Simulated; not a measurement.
# Hf2Mg3Cu: one candidate of a structure search, part 3 of 3

Aim: relax a trial structure of Hf2Mg3Cu and see where it ends.

DFT PBE, scalar-relativistic, plane waves, PAW. The steps go on from the part before.

### 4 Full relaxation

The end of the coarse run is made exact in the group found at a tolerance of 0.06 Å and reduced to its primitive cell.

input.yaml reads:

```yaml
crystal:
  lattice:
    - [5.8486331129, 0.0, 0.0]
    - [-2.9243165565, 5.0650648532, 0.0]
    - [0.0, 0.0, 7.7930189611]
  atoms:
    - { symbol: Mg, position: [0.5, 0.0, 0.0] }
    - { symbol: Mg, position: [0.0, 0.5, 0.0] }
    - { symbol: Mg, position: [0.5, 0.5, 0.0] }
    - { symbol: Hf, position: [0.0, 0.0, 0.1662363023] }
    - { symbol: Hf, position: [0.0, 0.0, 0.8337636977] }
    - { symbol: Cu, position: [0.0, 0.0, 0.5] }
basis:
  ecutwfc: 420
kpoints:
  mp_grid: { grid: [6, 6, 6] }
hamiltonian:
  xc: pbe
scf:
  occupations: { method: gaussian, width: 0.1 }
output:
  forces: true
  stress: true
  eigenvalues: true
  write_density: true
  write_potential: true
  elf: true
  volumetric_format: npy
relax:
  adjacent_minimum: "off"
  f_tol: 0.01
  max_steps: 80
  cell: { stress_tol: 0.05 }
```

Launch:

```console
$ dft run input.yaml --threads 1 --pin off --max-ram 2560MiB --backend cpu --events-out ev --progress --plain --runs-dir out
```

The log of the run:

```text
Warning: RAYON_NUM_THREADS=1 ignored (pool sized by the plan → 1); use --threads N
Engine: dft, x86_64-unknown-linux-gnu
Pseudopotentials: kind: paw
Pseudopotential: Mg, paw, valence charge 10, recommended cutoff 420 eV (normal), Mg.paw
Pseudopotential: Hf, paw, valence charge 26, recommended cutoff 420 eV (normal), Hf.paw
Pseudopotential: Cu, paw, valence charge 19, recommended cutoff 420 eV (normal), Cu.paw
Functional definition: PBE
  parameter kappa = 0.804
  parameter beta = 0.06672455060314922
  exchange = pbe_x(kappa = kappa, mu = beta*pi^2/3)
  correlation = pbe_c(beta = beta)
Crystal: 6 atoms, lattice volume = 230.858 Å³
Basis set: ecut = 420 eV, 4515 PW (Γ), exchange–correlation on 80×80×108 points (8 copies of the dense FFT grid, shifted against one another)
Bands: 61, of which v1, the nominal top of the filled ones, is band 51 counted from 1 (50 counted from 0)
Symmetry: 24 space group operations
Space group: P6/mmm (ITA 191), of the structure as read, at distance tolerance 6.1e-5 Å
k-points: 28 of 216
Non-local potential: Mg, projectors of the file, l = 0: 3, l = 1: 2, l = 2: 1
Non-local potential: Hf, projectors of the file, l = 0: 3, l = 1: 2, l = 2: 2, l = 3: 3
Non-local potential: Cu, projectors of the file, l = 0: 3, l = 1: 2, l = 2: 3, l = 3: 1
PAW form: soft (Blöchl's): semilocal exchange-correlation on the pseudo side does not see the compensation charge
PAW one-centre angular grid: Mg, 110 points (default); XC on 64 Gauss nodes
PAW one-centre angular grid: Hf, 590 points (default); XC on 64 Gauss nodes
PAW one-centre angular grid: Cu, 590 points (default); XC on 64 Gauss nodes
Initial density: superposition of atomic densities (neutral atoms: chi_scale 0, normalization atom), corrected by the library's trained network
Initial wavefunctions: pseudopotential atomic-orbital guess
Functional: x = pbe(κ = 0.804, μ = 0.2195149727645171), c = pbe(β = 0.06672455060314922)
SCF iter   1: F=—  HF=-43832.922775 eV  |F-HF|=—  |Δ(HF+E_count)|=         —  Δρ=4.13e-3  dr2=4.03e-2  ethr=1.77e-3  ⟨swp⟩=6.6  Hψ=5922  notcnv=0
preconditioner: auto → LDOS  [metal: Δε(μ)=0.036 eV  Ē_g=9.282 eV  σ=0.100 eV  W_gap=0.20  n_scr=52 (ndim 8)  ℏωp=17.8 eV  f_vac=0.304  D(μ)=4.91/eV (n_scr^D=22)  β→1.0]
SCF iter   2: F=—  HF=-43832.917462 eV  |F-HF|=—  |Δ(HF+E_count)|=   5.31e-3  Δρ=3.88e-3  dr2=2.58e-2  ethr=3.99e-5  ⟨swp⟩=2.0  Hψ=3514  notcnv=0  defer=46
SCF iter   3: F=—  HF=-43832.926631 eV  |F-HF|=—  |Δ(HF+E_count)|=   9.17e-3  Δρ=7.18e-3  dr2=8.03e-2  ethr=2.55e-5  ⟨swp⟩=2.0  Hψ=3320  notcnv=0  defer=46  recentre
SCF iter   4: F=—  HF=-43832.914139 eV  |F-HF|=—  |Δ(HF+E_count)|=   1.25e-2  Δρ=1.15e-3  dr2=2.20e-3  ethr=2.55e-5  ⟨swp⟩=2.0  Hψ=3570  notcnv=0  defer=42
SCF iter   5: F=—  HF=-43832.914366 eV  |F-HF|=—  |Δ(HF+E_count)|=   2.27e-4  Δρ=2.45e-4  dr2=1.52e-4  ethr=2.18e-6  ⟨swp⟩=2.0  Hψ=1979  notcnv=0  defer=42
SCF iter   6: F=—  HF=-43832.914519 eV  |F-HF|=—  |Δ(HF+E_count)|=   1.53e-4  Δρ=1.50e-4  dr2=4.48e-5  ethr=1.51e-7  ⟨swp⟩=2.1  Hψ=2028  notcnv=0  defer=42
SCF iter   7: F=—  HF=-43832.914675 eV  |F-HF|=—  |Δ(HF+E_count)|=   1.56e-4  Δρ=3.78e-5  dr2=3.57e-6  ethr=4.44e-8  ⟨swp⟩=2.0  Hψ=2405  notcnv=0  defer=42
SCF iter   8: F=—  HF=-43832.914674 eV  |F-HF|=—  |Δ(HF+E_count)|=   3.78e-7  Δρ=1.60e-5  dr2=5.29e-7  ethr=3.54e-9  ⟨swp⟩=2.0  Hψ=2574  notcnv=0  defer=42
SCF iter   9: F=-43832.914675 eV  HF=-43832.914675 eV  |F-HF|=1.30e-8  |Δ(HF+E_count)|=   6.47e-7  Δρ=3.02e-6  dr2=1.30e-8  ethr=9.90e-11  ⟨swp⟩=12.9  Hψ=13216  notcnv=0
SCF 1 converged in 9 iterations: F = -43832.914675 eV  dr2 = 1.30e-8
relax step   1: F+E_penalty+E_count = -43832.91467507 eV  Δ(F+E_penalty+E_count) = +0.000e0 eV  max|allowed force component| = 9.284e-3 eV/Å  Δτ_max = 0.0000 Å  P = +0.114 GPa  Ω = 230.858 Å³  (9 SCF iters, dr2 threshold 1.00e-7 eV, accepted)
Crystal: 6 atoms, lattice volume = 232.007 Å³
Initial density: handed on by an earlier stage of this run
Initial wavefunctions: those handed on with the density
iter 1 solved again at ethr=2.36e-6 eV; its pass at ethr=3.10e-3 eV (dr2=2.39e-3 eV) is discarded
SCF iter   1: F=—  HF=-43832.915420 eV  |F-HF|=—  |Δ(HF+E_count)|=         —  Δρ=7.41e-4  dr2=2.36e-3  ethr=2.36e-6  ⟨swp⟩=3.0  Hψ=6869  notcnv=0
preconditioner: auto → LDOS  [metal: Δε(μ)=0.057 eV  Ē_g=9.305 eV  σ=0.100 eV  W_gap=0.31  n_scr=52 (ndim 8)  ℏωp=17.7 eV  f_vac=0.314  D(μ)=4.88/eV (n_scr^D=22)  β→1.0]
SCF iter   2: F=—  HF=-43832.916932 eV  |F-HF|=—  |Δ(HF+E_count)|=   1.51e-3  Δρ=2.79e-3  dr2=1.18e-2  ethr=2.34e-6  ⟨swp⟩=2.0  Hψ=3125  notcnv=0  recentre
SCF iter   3: F=—  HF=-43832.915187 eV  |F-HF|=—  |Δ(HF+E_count)|=   1.74e-3  Δρ=5.88e-4  dr2=8.93e-4  ethr=2.34e-6  ⟨swp⟩=2.0  Hψ=3115  notcnv=0
SCF iter   4: F=—  HF=-43832.915065 eV  |F-HF|=—  |Δ(HF+E_count)|=   1.23e-4  Δρ=8.15e-5  dr2=1.56e-5  ethr=8.84e-7  ⟨swp⟩=2.0  Hψ=2149  notcnv=0
SCF iter   5: F=—  HF=-43832.915224 eV  |F-HF|=—  |Δ(HF+E_count)|=   1.60e-4  Δρ=1.40e-5  dr2=4.20e-7  ethr=1.55e-8  ⟨swp⟩=2.0  Hψ=2027  notcnv=0
SCF iter   6: F=—  HF=-43832.915224 eV  |F-HF|=—  |Δ(HF+E_count)|=   2.65e-7  Δρ=7.55e-6  dr2=1.19e-7  ethr=7.14e-11  ⟨swp⟩=12.8  Hψ=13445  notcnv=0
SCF iter   7: F=-43832.915224 eV  HF=-43832.915225 eV  |F-HF|=4.16e-8  |Δ(HF+E_count)|=   1.92e-8  Δρ=4.25e-6  dr2=5.00e-8  ethr=7.14e-11  ⟨swp⟩=8.7  Hψ=11196  notcnv=0
SCF 2 converged in 7 iterations: F = -43832.915224 eV  dr2 = 5.00e-8
relax step   2: F+E_penalty+E_count = -43832.91522446 eV  Δ(F+E_penalty+E_count) = -5.494e-4 eV  max|allowed force component| = 5.497e-3 eV/Å  Δτ_max = 0.0001 Å  P = -0.007 GPa  Ω = 232.007 Å³  energy of the carried Pulay correction = -8.410e-5 eV  (7 SCF iters, dr2 threshold 7.21e-8 eV, accepted)
Initial wavefunctions: pseudopotential atomic-orbital guess (no wavefunctions were taken with the density)
iter 1 solved again at ethr=1.64e-7 eV; its pass at ethr=3.10e-3 eV (dr2=1.66e-4 eV) is discarded
SCF iter   1: F=—  HF=-43832.914729 eV  |F-HF|=—  |Δ(HF+E_count)|=         —  Δρ=3.72e-5  dr2=1.31e-7  ethr=1.64e-7  ⟨swp⟩=3.9  Hψ=11163  notcnv=0
preconditioner: auto → LDOS  [metal: Δε(μ)=0.059 eV  Ē_g=9.301 eV  σ=0.100 eV  W_gap=0.32  n_scr=52 (ndim 8)  ℏωp=17.7 eV  f_vac=0.314  D(μ)=4.84/eV (n_scr^D=22)  β→1.0]
SCF iter   2: F=—  HF=-43832.915305 eV  |F-HF|=—  |Δ(HF+E_count)|=   5.76e-4  Δρ=1.46e-5  dr2=3.49e-7  ethr=1.30e-10  ⟨swp⟩=3.0  Hψ=4472  notcnv=0
SCF iter   3: F=—  HF=-43832.915305 eV  |F-HF|=—  |Δ(HF+E_count)|=   3.73e-8  Δρ=1.69e-5  dr2=4.70e-7  ethr=1.30e-10  ⟨swp⟩=2.1  Hψ=3129  notcnv=0
SCF iter   4: F=—  HF=-43832.915305 eV  |F-HF|=—  |Δ(HF+E_count)|=   1.14e-7  Δρ=3.43e-6  dr2=3.68e-8  ethr=1.30e-10  ⟨swp⟩=2.0  Hψ=3092  notcnv=0
SCF iter   5: F=—  HF=-43832.915305 eV  |F-HF|=—  |Δ(HF+E_count)|=   3.73e-8  Δρ=1.66e-6  dr2=1.14e-8  ethr=3.65e-11  ⟨swp⟩=2.0  Hψ=2406  notcnv=0
SCF iter   6: F=—  HF=-43832.915305 eV  |F-HF|=—  |Δ(HF+E_count)|=   1.25e-8  Δρ=5.34e-7  dr2=4.92e-10  ethr=1.13e-11  ⟨swp⟩=2.2  Hψ=2070  notcnv=0
SCF iter   7: F=-43832.915305 eV  HF=-43832.915305 eV  |F-HF|=3.20e-10  |Δ(HF+E_count)|=  1.31e-10  Δρ=6.56e-8  dr2=6.57e-12  ethr=1.00e-12  ⟨swp⟩=6.5  Hψ=9752  notcnv=0
SCF 3 converged in 7 iterations: F = -43832.915305 eV  dr2 = 6.57e-12
relax step   3: F+E_penalty+E_count = -43832.91530502 eV  Δ(F+E_penalty+E_count) = -8.055e-5 eV  max|allowed force component| = 5.645e-3 eV/Å  Δτ_max = 0.0000 Å  P = -0.007 GPa  Ω = 232.007 Å³  stress off target by 2.19e-2 GPa  SCF on the basis re-selected at this cell (its energy is not comparable with the rows above)  (7 SCF iters)
basis re-selected at this cell: Δ(F+E_penalty+E_count) = -8.055e-5 eV, ΔP = -0.000 GPa vs the last step (what re-selecting the basis moved, of the pressure what is left beyond the Pulay correction that the steps carried, after the strain that the cell walked since its last selection, with what the two solves' SCF thresholds leave and, on support functions, any second-order correction that the steps lacked; it is no measure of the basis error at this ecutwfc). This SCF's stress stands 2.19e-2 GPa from its target on what of the cell is left free (relax.cell.stress_tol is 5.00e-2 GPa) and its largest allowed force component is 5.64e-3 eV/Å (relax.f_tol is 1.00e-2 eV/Å): within both
SCF converged after 7 iterations
Free energy (F): -43832.915305 eV
Harris-Foulkes:  -43832.915305 eV  (|F-HF|=3.20e-10)
Internal energy: -43832.891098 eV  (E = F + TS)
E sigma→0 (E₀):  -43832.903201 eV
Entropy (-TS):   -0.024207 eV (-4.035 meV/atom)
Fermi energy:    4.582954 eV
--- Per-component energies (eV) ---
  E_band       = -2411.113961
  E_kinetic    = 1371.281104
  E_local      = -31029.135519  (includes V_loc(G=0)·N_el)
  E_nonlocal   = -1809.638517
  E_hartree    = 13750.251422
  E_xc         = -768.910045
  E_vxc        = -749.431197  (∫ρ·V_xc dr)
  E_paw        = -16397.082521  (= ΣΔE_a)
  E_vpaw       = 2305.307268  (= ΣTr[D̂ρ^β])
  E_aug_tail   = 0.000268  (compensation charges beyond the density's cutoff)
  E_ewald      = -8949.657289
  E_smearing   = -0.024207  (= −TS)
  E_closure    = -0.000000  (closes the sum)
  Σ components = -43832.915305   (vs F -43832.915305, Δ=0.00e0)
--- Forces (eV/Å), atoms counted from 1 ---
  atom   1  Mg    -0.00000000    -0.00000000     0.00000000
  atom   2  Mg     0.00000000     0.00000000     0.00000000
  atom   3  Mg     0.00000000    -0.00000000     0.00000000
  atom   4  Hf     0.00000000    -0.00000000    -0.00564480
  atom   5  Hf    -0.00000000     0.00000000     0.00564480
  atom   6  Cu     0.00000000     0.00000000     0.00000000
  max |Σ_I F_I| component: 8.67e-19 eV/Å
--- Stress (GPa, compression-positive) ---
        0.000555       0.000000       0.000000
        0.000000       0.000555       0.000000
        0.000000       0.000000      -0.021928
  P = ⅓ Tr σ = -0.0069 GPa (-0.069 kbar)
--- Band table (eV; the first three rows and the last of 28) ---
  k-point 0: bands = ["-107.4700", "-70.9576", "-70.9527", "-70.9527", "-65.0986", "-64.7302", "-64.7302", "-57.8071", "-57.6975", "-37.7671", "-37.7568", "-37.7507", "-37.7507", "-37.7201", "-37.7201", "-37.6466", "-37.6466", "-37.6286", "-26.9138", "-26.5280", "-26.5280", "-26.3827", "-26.3827", "-25.7811", "-7.7843", "-7.7837", "-7.7811", "-7.7804", "-7.7563", "-7.7451", "-7.7451", "-7.7444", "-7.7444", "-7.7203", "-7.7203", "-7.6713", "-7.6713", "-7.6499", "-1.0592", "1.2331", "2.1372", "2.1372", "2.6079", "2.6079", "2.6741", "2.7537", "3.2687", "3.2687", "3.6738", "3.6738", "4.4590", "5.3097", "5.7857", "5.7857", "6.0530", "6.0530", "6.3673", "6.9245", "7.7066", "7.7066", "9.4207"]
  k-point 1: bands = ["-107.4700", "-70.9576", "-70.9527", "-70.9527", "-65.0986", "-64.7302", "-64.7302", "-57.8071", "-57.6976", "-37.7671", "-37.7568", "-37.7507", "-37.7507", "-37.7201", "-37.7201", "-37.6466", "-37.6466", "-37.6286", "-26.9128", "-26.5280", "-26.5280", "-26.3827", "-26.3827", "-25.7823", "-7.7843", "-7.7837", "-7.7811", "-7.7804", "-7.7559", "-7.7451", "-7.7451", "-7.7445", "-7.7445", "-7.7203", "-7.7203", "-7.6712", "-7.6712", "-7.6506", "-1.0299", "1.2722", "2.1158", "2.1158", "2.3909", "2.6108", "2.6108", "3.0727", "3.3071", "3.3071", "3.6702", "3.6702", "4.4606", "4.9188", "5.7810", "5.7810", "6.0990", "6.0990", "6.4424", "7.0486", "7.5335", "7.5335", "9.3677"]
  k-point 2: bands = ["-107.4700", "-70.9576", "-70.9527", "-70.9527", "-65.0986", "-64.7302", "-64.7302", "-57.8069", "-57.6977", "-37.7671", "-37.7568", "-37.7507", "-37.7507", "-37.7201", "-37.7201", "-37.6466", "-37.6466", "-37.6286", "-26.9108", "-26.5281", "-26.5281", "-26.3827", "-26.3827", "-25.7848", "-7.7843", "-7.7837", "-7.7811", "-7.7804", "-7.7551", "-7.7450", "-7.7450", "-7.7446", "-7.7446", "-7.7203", "-7.7203", "-7.6710", "-7.6710", "-7.6520", "-0.9695", "1.3417", "2.0764", "2.0764", "2.2206", "2.6165", "2.6165", "3.3471", "3.3812", "3.3812", "3.6631", "3.6631", "4.3055", "4.4638", "5.7715", "5.7715", "6.2263", "6.2263", "6.4836", "7.1861", "7.1861", "7.2743", "9.2722"]
  k-point 27: bands = ["-107.4700", "-70.9552", "-70.9552", "-70.9527", "-65.0986", "-64.7302", "-64.7302", "-57.8069", "-57.6977", "-37.7537", "-37.7537", "-37.7507", "-37.7426", "-37.7426", "-37.7171", "-37.6496", "-37.6386", "-37.6386", "-26.9095", "-26.5288", "-26.5288", "-26.3827", "-26.3827", "-25.7861", "-7.7846", "-7.7836", "-7.7812", "-7.7803", "-7.7545", "-7.7449", "-7.7449", "-7.7448", "-7.7448", "-7.7203", "-7.7203", "-7.6710", "-7.6710", "-7.6528", "0.8042", "1.0540", "1.0540", "1.5534", "2.0677", "2.0677", "2.6233", "2.6233", "2.7188", "4.0672", "4.1258", "4.1258", "4.6148", "4.6148", "5.0529", "5.6127", "5.6127", "6.2379", "6.2379", "7.6211", "7.6211", "7.6927", "8.1415"]
--- Relaxed structure (2 steps of the walk, 2 accepted, 1 SCFs on fresh bases) ---
  F+E_penalty+E_count = -43832.91530502 eV   max|allowed force component| = 5.645e-3 eV/Å   (the final SCF, on the basis selected at the relaxed cell)
  cell:  # Å, volume = 232.0071 Å³
    - [5.863687860168034, 2.8941753598717877e-11, 1.5301426164028794e-35]
    - [-2.931843930109081, 5.078102646753462, 5.600710690035603e-36]
    - [2.0388405619834026e-35, 2.0388405619834026e-35, 7.7916406216451515]
  atoms:
    - { symbol: Mg, position: [0.5, -4.0389678347315804e-28, 0.0] }
    - { symbol: Mg, position: [-1.9711732476089183e-72, 0.49999999999999994, 0.0] }
    - { symbol: Mg, position: [0.5, 0.5, 0.0] }
    - { symbol: Hf, position: [-7.735262386073136e-36, -1.1354328074446672e-35, 0.16624753268131157] }
    - { symbol: Hf, position: [8.835654045164469e-36, -9.770003226937755e-36, 0.8337524673186886] }
    - { symbol: Cu, position: [8.155199317316546e-37, -6.60135353168532e-36, 0.5] }
```

Wall time 2.5 min (1 thread of Intel Xeon at 2.50GHz (Skylake/Cascade Lake), shared host); peak memory 0.68 GiB.

The steps of the relaxation:

| step | energy from step 1 (eV/cell) | largest force component (eV/Å) | pressure (GPa) | volume (Å³) |
| --- | --- | --- | --- | --- |
| 1 | 0.0000 | 0.0093 | 0.11 | 230.86 |
| 2 | -0.0005 | 0.0055 | -0.01 | 232.01 |
| 3 | -0.0006 | 0.0056 | -0.01 | 232.01 |

Step 1 is the start. Step 3 repeats the geometry before it on a plane-wave basis chosen anew for that cell, so its energy need not be comparable with the rows above.

|  | before | after | change |
| --- | --- | --- | --- |
| a (Å) | 5.849 | 5.864 | +0.3 % |
| b (Å) | 5.849 | 5.864 | +0.3 % |
| c (Å) | 7.793 | 7.792 | 0.0 % |
| volume (Å³/atom) | 38.48 | 38.67 | +0.5 % |
| shortest distance (Å) | 2.591 | 2.591 | 0.0 % |
| space group (0.01 Å) | P6/mmm | P6/mmm | same |

Forces and stress were held to the start's 24 operations: a distortion of lower symmetry was not tested.

Density in a lattice plane of the grid's cell (edges 5.86 and 7.79 Å, at 0.000 of the third edge), which holds Mg and Hf and Cu.

Ten even steps from '0' (0.00 e/Å³) to '9' (63.50 e/Å³):
```
000000000100000000
110000000000000001
530000000000000003
420000000000000002
000000000000000000
000000000000000000
000000000000000000
000000000000000000
310000000000000001
930000000000000003
310000000000000001
000000000000000000
000000000000000000
000000000000000000
000000000000000000
420000000000000002
530000000000000003
110000000000000001
000000000100000000
000000002420000000
```
Columns run along the first of these edges and rows up along the second, over one cell in 18 and 20 even steps from the bottom left corner. Atoms in the plane (fractional): Mg at (0.50, 1.00), Hf at (1.00, 0.17), Hf at (0.00, 0.83), Cu at (0.00, 0.50).

ELF in the same plane.

Values, 12 rows by 10 columns:
```
0.74 0.43 0.26 0.58 0.07 0.31 0.07 0.58 0.26 0.43
0.79 0.81 0.14 0.41 0.36 0.17 0.36 0.41 0.14 0.81
0.70 0.48 0.08 0.17 0.23 0.20 0.23 0.17 0.08 0.48
0.34 0.36 0.31 0.13 0.06 0.05 0.06 0.13 0.31 0.36
0.25 0.20 0.29 0.21 0.04 0.01 0.04 0.21 0.29 0.20
0.92 0.27 0.21 0.21 0.04 0.01 0.04 0.21 0.21 0.27
0.25 0.20 0.29 0.21 0.04 0.01 0.04 0.21 0.29 0.20
0.34 0.36 0.31 0.13 0.06 0.05 0.06 0.13 0.31 0.36
0.70 0.48 0.08 0.17 0.23 0.20 0.23 0.17 0.08 0.48
0.79 0.81 0.14 0.41 0.36 0.17 0.36 0.41 0.14 0.81
0.74 0.43 0.26 0.58 0.07 0.31 0.07 0.58 0.26 0.43
0.21 0.27 0.58 0.43 0.35 0.19 0.35 0.43 0.58 0.27
```
Columns run along the first of these edges and rows up along the second, over one cell in 10 and 12 even steps from the bottom left corner. Atoms in the plane (fractional): Mg at (0.50, 1.00), Hf at (1.00, 0.17), Hf at (0.00, 0.83), Cu at (0.00, 0.50).

Both are smooth fields of the valence electrons: close to the nuclei they are not physical.

Maxima of ELF outside the ion cores: 0.75 between the atoms, 1.5 Å from Mg; 0.63 on the Mg–Mg line, 1.5 Å from Mg.

### 5 Changed: dispersion d3bjatm, hubbard.sites [{species: Hf, l: d, u_eff: 4.0}], hubbard.double_counting amf

input.yaml reads:

```yaml
crystal:
  lattice:
    - [5.8636878602, 0.0, 0.0]
    - [-2.9318439301, 5.0781026468, 0.0]
    - [0.0, 0.0, 7.7916406216]
  atoms:
    - { symbol: Mg, position: [0.5, 0.0, 0.0] }
    - { symbol: Mg, position: [0.0, 0.5, 0.0] }
    - { symbol: Mg, position: [0.5, 0.5, 0.0] }
    - { symbol: Hf, position: [0.0, 0.0, 0.1662475327] }
    - { symbol: Hf, position: [0.0, 0.0, 0.8337524673] }
    - { symbol: Cu, position: [0.0, 0.0, 0.5] }
basis:
  ecutwfc: 420
kpoints:
  mp_grid: { grid: [6, 6, 6] }
hamiltonian:
  xc: pbe
  dispersion: d3bjatm
  hubbard: { sites: [{ species: Hf, l: d, u_eff: 4.0 }], double_counting: amf }
scf:
  occupations: { method: gaussian, width: 0.1 }
output:
  forces: true
  eigenvalues: true
  stress: true
```

Launch:

```console
$ dft run input.yaml --threads 1 --pin off --max-ram 2560MiB --backend cpu --events-out ev --progress --plain --runs-dir out
```

The log of the run (excerpt; [...] marks lines left out):

```text
Warning: RAYON_NUM_THREADS=1 ignored (pool sized by the plan → 1); use --threads N
Mg: projections on atomic orbitals take those of the free atom [He] 2s2 2p6 3s2, of charge +0.00 (hamiltonian.pseudopotentials.projection_atoms); the dataset's partial waves leave at most 2.0e-8 of an orbital's norm unspanned inside its sphere
[...]
  atom   3  Mg    -0.00000000     0.00000000     0.00000000
  atom   4  Hf     0.00000000     0.00000000     1.32953536
  atom   5  Hf     0.00000000     0.00000000    -1.32953536
  atom   6  Cu    -0.00000000     0.00000000     0.00000000
[...]
--- Stress (GPa, compression-positive) ---
       -0.595859      -0.000000       0.000000
        0.000000      -0.595859       0.000000
        0.000000       0.000000       1.039860
  P = ⅓ Tr σ = -0.0506 GPa (-0.506 kbar)
--- Band table (eV; the first three rows and the last of 28) ---
[...]
Occupation matrices written to <dir>
```

Run time: 2.1 min. Hardware: 1 thread of Intel Xeon at 2.50GHz (Skylake/Cascade Lake), shared host; peak memory 0.88 GiB.

```
    run     ending                                                                                              energy change  pressure (GPa)  gap (eV)  force (eV/Å)  cycles     time
 step 4  converged                                                                                                          0             0.0      0.00          0.01       -  2.5 min
variant  converged  -250.6 meV/atom (Hubbard term changed: no physical gain or loss) (dispersion and other settings together)            -0.1      0.00          1.33      25  2.1 min
```

Changing the dispersion term, Hubbard U and double counting of the Hubbard term moves the energy by -250.6 meV/atom, and the largest force goes from 0.01 to 1.33 eV/Å. The U term adds an energy of its own, so the shift says nothing about which run is better.

### 6 Summary of results

This closing draws on all 3 parts. Changes of volume or cell count from the first structure of part 1.

| quantity | value |
| --- | --- |
| symmetry at the end (tolerance 0.05 Å) | space group P6/mmm (No. 191) |
| conventional cell | a = 5.864 Å, b = 5.864 Å, c = 7.792 Å, α = 90.00°, β = 90.00°, γ = 120.00° |
| volume | 38.67 Å³/atom |
| energy over the elements | +1.07 eV/atom |
| gap on the mesh | none (metal) |

What this shows: The space group P6/mmm (No. 191) is kept, and the volume per atom grows by 98.6 % from the first guess. The formation energy is positive, so the separate elements lie lower. No finished test with a distortion of lower symmetry is shown, so the end may be a saddle point. The runs treat Hf without spin-orbit coupling.
